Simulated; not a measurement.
# TiSi4Mo: a closer look at a trial structure, part 3 of 3

This session takes a relaxed cell of TiSi4Mo and sets out to see whether it has a gap, which orbitals make up the states near it and how charge is shared, tighten the relaxation and test it by its phonons.

DFT PBE, scalar-relativistic, plane waves, PAW. Earlier steps stand in the parts before.

## 5. Phonons on a q mesh

input.yaml

```yaml
crystal:
  lattice:
    - [3.2066109478, 0.0, 0.0]
    - [0.0, 3.2066109478, 0.0]
    - [0.0, 0.0, 8.1162597418]
  atoms:
    - { symbol: Ti, position: [0.0, 0.0, 0.0] }
    - { symbol: Si, position: [0.0, 0.0, 0.3362059024] }
    - { symbol: Si, position: [0.5, 0.5, 0.8268705114] }
    - { symbol: Si, position: [0.0, 0.0, 0.6637940976] }
    - { symbol: Si, position: [0.5, 0.5, 0.1731294886] }
    - { symbol: Mo, position: [0.5, 0.5, 0.5] }
basis:
  ecutwfc: 420
kpoints:
  mp_grid: { grid: [12, 12, 6] }
hamiltonian:
  xc: pbe
scf:
  occupations: { method: fermi_dirac, width: 0.15 }
output:
  eigenvalues: true
phonons:
  method: dfpt
  eigenvectors: true
  qmesh: [2, 2, 1]
  temperatures: { t_max: 1000, t_step: 100 }
  qpath:
    path:
      - [[0.0, 0.0, 0.0], [0.0, 0.5, 0.0], [0.5, 0.5, 0.0], [0.0, 0.0, 0.0], [0.0, 0.0, 0.5], [0.0, 0.5, 0.5], [0.5, 0.5, 0.5], [0.0, 0.0, 0.5]]
      - [[0.0, 0.5, 0.0], [0.0, 0.5, 0.5]]
      - [[0.5, 0.5, 0.0], [0.5, 0.5, 0.5]]
    npoints: 8
```

Run with:

```bash
dft run input.yaml --threads 1 --pin off --max-ram 2560MiB --backend cpu --events-out ev --progress --plain --runs-dir out
```

The log of the run:

```text
Warning: RAYON_NUM_THREADS=1 ignored (pool sized by the plan → 1); use --threads N
band count auto-derived: 28 (N_el = 42.0; filled up to band 21; 27 by the electrons, moments and atoms)
Engine: dft, x86_64-unknown-linux-gnu
Pseudopotentials: kind: paw
Pseudopotential: Ti, paw, valence charge 12, recommended cutoff 420 eV (normal), Ti.paw
Pseudopotential: Si, paw, valence charge 4, recommended cutoff 420 eV (normal), Si.paw
Pseudopotential: Mo, paw, valence charge 14, recommended cutoff 420 eV (normal), Mo.paw
Functional definition: PBE
  parameter kappa = 0.804
  parameter beta = 0.06672455060314922
  exchange = pbe_x(kappa = kappa, mu = beta*pi^2/3)
  correlation = pbe_c(beta = beta)
Crystal: 6 atoms, lattice volume = 83.454 Å³
Basis set: ecut = 420 eV, 1643 PW (Γ), exchange–correlation on 48×48×120 points (8 copies of the dense FFT grid, shifted against one another)
Bands: 28, of which v1, the nominal top of the filled ones, is band 21 counted from 1 (20 counted from 0)
Symmetry: 16 space group operations
k-points: 112 of 864
Non-local potential: Ti, projectors of the file, l = 0: 3, l = 1: 2, l = 2: 3, l = 3: 1
Non-local potential: Si, projectors of the file, l = 0: 2, l = 1: 2, l = 2: 2
Non-local potential: Mo, projectors of the file, l = 0: 3, l = 1: 2, l = 2: 2, l = 3: 1
PAW form: soft (Blöchl's): semilocal exchange-correlation on the pseudo side does not see the compensation charge
PAW one-centre angular grid: Ti, 590 points (default); XC on 64 Gauss nodes
PAW one-centre angular grid: Si, 110 points (default); XC on 64 Gauss nodes
PAW one-centre angular grid: Mo, 590 points (default); XC on 64 Gauss nodes
Initial density: superposition of atomic densities (neutral atoms: chi_scale 0, normalization atom), corrected by the library's trained network
Initial wavefunctions: pseudopotential atomic-orbital guess
Functional: x = pbe(κ = 0.804, μ = 0.2195149727645171), c = pbe(β = 0.06672455060314922)
SCF iter   1: F=—  HF=-10001.709862 eV  |F-HF|=—  |Δ(HF+E_count)|=         —  Δρ=8.04e-3  dr2=3.52e-1  ethr=1.77e-3  ⟨swp⟩=6.1  Hψ=14017  notcnv=0
preconditioner: auto → Kerker (q_TF=auto, 2.433 Å⁻¹)  [metal: Δε(μ)=0.025 eV  Ē_g=6.865 eV  σ=0.150 eV  W_gap=0.04  n_scr=18 (ndim 8)  ℏωp=20.7 eV  f_vac=0.000  D(μ)=2.15/eV (n_scr^D=16)]
SCF iter   2: F=—  HF=-10001.692968 eV  |F-HF|=—  |Δ(HF+E_count)|=   1.69e-2  Δρ=4.67e-3  dr2=1.39e-1  ethr=8.38e-4  ⟨swp⟩=1.0  Hψ=4033  notcnv=0
SCF iter   3: F=—  HF=-10001.681517 eV  |F-HF|=—  |Δ(HF+E_count)|=   1.15e-2  Δρ=7.49e-4  dr2=5.89e-4  ethr=3.30e-4  ⟨swp⟩=1.3  Hψ=3191  notcnv=0
SCF iter   4: F=—  HF=-10001.681540 eV  |F-HF|=—  |Δ(HF+E_count)|=   2.28e-5  Δρ=1.86e-4  dr2=7.48e-5  ethr=1.40e-6  ⟨swp⟩=2.0  Hψ=4320  notcnv=0
SCF iter   5: F=—  HF=-10001.681534 eV  |F-HF|=—  |Δ(HF+E_count)|=   6.40e-6  Δρ=4.91e-5  dr2=2.27e-6  ethr=1.78e-7  ⟨swp⟩=1.3  Hψ=3171  notcnv=0
SCF iter   6: F=—  HF=-10001.681538 eV  |F-HF|=—  |Δ(HF+E_count)|=   4.21e-6  Δρ=1.08e-5  dr2=1.66e-7  ethr=5.39e-9  ⟨swp⟩=2.3  Hψ=4750  notcnv=0
SCF iter   7: F=—  HF=-10001.681538 eV  |F-HF|=—  |Δ(HF+E_count)|=   2.29e-8  Δρ=2.56e-6  dr2=7.20e-9  ethr=3.95e-10  ⟨swp⟩=2.6  Hψ=5024  notcnv=0
SCF iter   8: F=—  HF=-10001.681538 eV  |F-HF|=—  |Δ(HF+E_count)|=  9.28e-10  Δρ=4.07e-7  dr2=1.52e-10  ethr=1.72e-11  ⟨swp⟩=2.5  Hψ=4524  notcnv=0
SCF iter   9: F=-10001.681538 eV  HF=-10001.681538 eV  |F-HF|=7.28e-12  |Δ(HF+E_count)|=  4.00e-11  Δρ=6.53e-8  dr2=9.37e-12  ethr=1.00e-12  ⟨swp⟩=6.0  Hψ=13622  notcnv=0
SCF 1 converged in 9 iterations: F = -10001.681538 eV  dr2 = 9.37e-12
phonons: the bands overlap, so this run is a metal and interpolates without the dipole-dipole term. If the crystal is really an insulator or semiconductor, its LO-TO splitting is missing
NSCF: frozen V_eff on 112 k-points
WARN: eigensolver did not converge in 3 slots of this pass, the one above among them; of largest residual over every band (k=40): 1 band(s) unlocked (lowest unlocked band 27, counted from 0; max residual 3.82e-5 eV among the unlocked bands, 3.82e-5 eV over every band); of lowest unlocked band (k=9): band 27
NSCF: frozen V_eff on 196 k-points
DFPT response loops at q = (0, 0, 0) (fractional): preconditioner auto → Kerker (q_TF=auto, 2.433 Å⁻¹) (partly filled bands, converged f_vac=0.000); β = 1.00, the filter's whole step (`scf.mixing.beta` (0.50) is not read by the response loops under this deck's `scf.mixing.preconditioner`; to damp them name `kerker` or `kerker_dos`, under which they read `scf.mixing.beta`, and type it under 1.00, their step now; both keys bind the ground state too); Broyden in place of MSR1
NSCF: frozen V_eff on 392 k-points
DFPT response loops at q = (0, -0.5, 0) (fractional): mixed as the last ones told, above
NSCF: frozen V_eff on 392 k-points
DFPT response loops at q = (-0.5, -0.5, 0) (fractional): mixed as the last ones told, above
SCF converged after 9 iterations
Free energy (F): -10001.681538 eV
Harris-Foulkes:  -10001.681538 eV  (|F-HF|=7.28e-12)
Internal energy: -10001.516375 eV  (E = F + TS)
E sigma→0 (E₀):  -10001.598957 eV
Entropy (-TS):   -0.165162 eV (-27.527 meV/atom)
Fermi energy:    13.785779 eV
--- Per-component energies (eV) ---
  E_band       = -167.865379
  E_kinetic    = 888.024763
  E_local      = -2214.549997  (includes V_loc(G=0)·N_el)
  E_nonlocal   = 250.683841
  E_hartree    = 890.218234
  E_xc         = -509.130995
  E_vxc        = -548.111883  (∫ρ·V_xc dr)
  E_paw        = -6299.386078  (= ΣΔE_a)
  E_vpaw       = -324.348734  (= ΣTr[D̂ρ^β])
  E_aug_tail   = 0.000187  (compensation charges beyond the density's cutoff)
  E_ewald      = -3007.376329
  E_smearing   = -0.165162  (= −TS)
  E_closure    = 0.000000  (closes the sum)
  Σ components = -10001.681538   (vs F -10001.681538, Δ=0.00e0)
--- Band table (eV; the first three rows and the last of 112) ---
  k-point 0: bands = ["-46.7117", "-42.3853", "-20.8701", "-20.7571", "-20.7571", "-18.7193", "-18.6135", "-18.6135", "1.0828", "2.6000", "4.6440", "8.4990", "10.3433", "10.9082", "12.0425", "12.0425", "12.7350", "13.0573", "13.8972", "13.8972", "14.5249", "14.5249", "14.5924", "16.0587", "17.2275", "17.5841", "17.8943", "18.0534"]
  k-point 1: bands = ["-46.7117", "-42.3853", "-20.8701", "-20.7571", "-20.7571", "-18.7193", "-18.6135", "-18.6135", "1.1426", "2.4194", "4.9061", "8.0765", "10.7380", "10.9112", "12.0691", "12.0691", "12.7728", "13.0436", "13.6561", "13.6561", "14.5927", "14.8601", "14.8601", "16.0581", "16.7551", "17.5105", "17.5556", "17.5556"]
  k-point 2: bands = ["-46.7117", "-42.3853", "-20.8701", "-20.7571", "-20.7571", "-18.7193", "-18.6135", "-18.6135", "1.3111", "2.0611", "5.4997", "7.3031", "10.9171", "11.3674", "12.1305", "12.1305", "12.8577", "13.0166", "13.3621", "13.3621", "14.5932", "15.4514", "15.4514", "16.0570", "16.2622", "16.6082", "16.8379", "16.8379"]
  k-point 111: bands = ["-46.6774", "-42.3584", "-20.9642", "-20.9642", "-20.8131", "-18.7527", "-18.7527", "-18.6791", "5.3409", "6.5995", "8.0442", "8.0442", "8.0734", "8.4960", "8.5665", "8.5665", "11.3666", "11.7616", "12.1389", "12.1389", "12.8300", "12.8300", "14.2273", "14.9086", "16.3815", "17.1617", "17.8559", "17.8559"]
--- Phonons (Γ-DFPT): 8 representative perturbations + reference (Σ response iterations 24) ---
  ASR residual: 1.112e-3 → 0.000e0 eV/Å²; symmetrization residual: 2.144e-5 eV/Å²
  ASR residual per site (eV/Å²): 1.11e-3 3.68e-5 2.55e-5 3.68e-5 2.55e-5 8.85e-4
  Γ frequencies (cm⁻¹): 0.00 0.00 0.00 196.21 196.21 200.00 200.00 257.46 276.90 276.90 286.76 286.76 287.22 294.28 294.28 303.28 344.83 364.31
--- Phonons (arbitrary-q DFPT): 3 irreducible q on the 2×2×1 mesh ---
  q = [0.0000, 0.0000, 0.0000] (star 1, of the zone-centre solve; hermiticity 2.60e-6, symmetrization 1.38e-13): 0.00 0.00 0.00 196.21 196.21 200.00 200.00 257.46 276.90 276.90 286.76 286.76 287.22 294.28 294.28 303.28 344.83 364.31
  q = [0.0000, -0.5000, 0.0000] (star 2, 12 solved perturbations on 196 of 864 k-point pairs; hermiticity 6.32e-7, symmetrization 3.33e-14): 203.74 204.59 204.95 213.64 217.69 219.60 224.29 239.46 242.69 251.70 257.47 270.35 280.69 313.41 336.06 355.45 356.16 389.68
  q = [-0.5000, -0.5000, 0.0000] (star 1, 8 solved perturbations in 1232 linear systems a pass and spin channel, the states on 196 of 864 k-point pairs; hermiticity 9.64e-7, symmetrization 9.19e-13): 158.88 158.88 221.79 224.61 224.61 225.15 225.15 268.29 273.35 285.99 285.99 292.51 303.69 332.93 346.77 346.77 370.93 370.93
  sum rule: each row above includes the acoustic sum rule's correction from the zone centre's row sums; it moved no ω² by more than (2.51 cm⁻¹)²
  mesh force constants: q→R imaginary residual 6.20e-18; ASR residual 1.112e-3 → 0.000e0 eV/Å²; symmetrization residual 7.105e-15 eV/Å²
  interpolated dispersion: 75 rows × 18 modes
  density of states and harmonic sums: on the 20×20×8 q-mesh, interpolated from the force constants of a 2×2×1 supercell (no non-analytic term)
  largest difference from the sums on the solved wave vectors: F 1.28e-1 eV, S 1.92e-4 and C_V 6.45e-5 eV/K
  zero-point energy: 0.291374 eV/cell   skipped modes (ω ≤ 0): 3   left out of the sums: 5.21e-5 of the cell's modes: C_V's classical limit lies that fraction below 3 k_B per atom; for a crystal, a wire or a layer, F and S can be off by more, and a phonons.interpolated_qmesh denser along its periods is the remedy for the sampling
```

It took 17 min on 1 thread of Intel Xeon Platinum 8375C at 2.90GHz (Ice Lake), shared host; peak memory 1.4 GiB.

Frequencies at the path's corners, from the force constants of the 2×2×1 mesh (cm⁻¹):

```
point                                                              frequencies
    X  204 205 205 214 218 220 224 240 243 252 258 270 281 313 336 355 356 390
    M  159 159 222 225 225 225 225 268 273 286 286 292 304 333 347 347 371 371
    Z  100 100 130 134 134 193 229 229 273 273 285 285 290 296 296 324 341 364
    R  197 205 212 214 219 224 225 232 234 248 270 270 291 305 322 365 372 377
    A  171 171 196 196 220 244 244 273 282 283 283 286 296 336 352 352 367 367
```

Phonon density of states in bins of 20 cm⁻¹:

| bin centre (cm⁻¹) | share of modes (%) |
| --- | --- |
| 10 | 0.0 |
| 30 | 0.0 |
| 50 | 0.1 |
| 70 | 0.3 |
| 90 | 0.5 |
| 110 | 0.8 |
| 130 | 1.3 |
| 150 | 2.4 |
| 170 | 4.6 |
| 190 | 6.5 |
| 210 | 15.5 |
| 230 | 9.8 |
| 250 | 7.4 |
| 270 | 9.2 |
| 290 | 10.9 |
| 310 | 6.9 |
| 330 | 8.4 |
| 350 | 9.9 |
| 370 | 5.2 |
| 390 | 0.3 |

Harmonic thermodynamics from phthermo.tsv, per atom:

```csv
T (K),F_vib (meV),S (k_B),C_V (k_B)
0,48.6,0.00,0.00
100,47.6,0.45,1.11
200,38.5,1.64,2.24
300,19.9,2.63,2.62
400,-6.2,3.41,2.78
500,-38.4,4.04,2.86
600,-75.6,4.56,2.90
700,-116.9,5.01,2.92
800,-161.8,5.41,2.94
900,-209.9,5.75,2.95
1000,-260.9,6.06,2.96
```

## 6. Summary of results

What follows sums up all 3 parts.

```
                       quantity                                    value
                            gap                             none (metal)
      states at the Fermi level                     2.11 per eV per cell
                  Bader charges  Ti +1.14, Si -0.49 to -0.17, Mo +0.19 e
highest frequency on the q mesh                                 390 cm⁻¹
              zero-point energy                            48.6 meV/atom
             S and C_V at 300 K                   2.63 and 2.62 k_B/atom
```

**Reading.** There is no gap at this level. Of the projected weight within 0.25 eV of the Fermi level, the largest part is Ti 3d (48 %) and Si 3p (26 %). Charge transfer between the atoms is strong (Bader charges up to 1.1 e). On the 2×2×1 q mesh all modes are real. The q mesh is coarse, so values between its points are rough. At 300 K the heat capacity has reached 87 % of the Dulong–Petit value. In a metal such response values depend on mesh and smearing, which were not converged here.
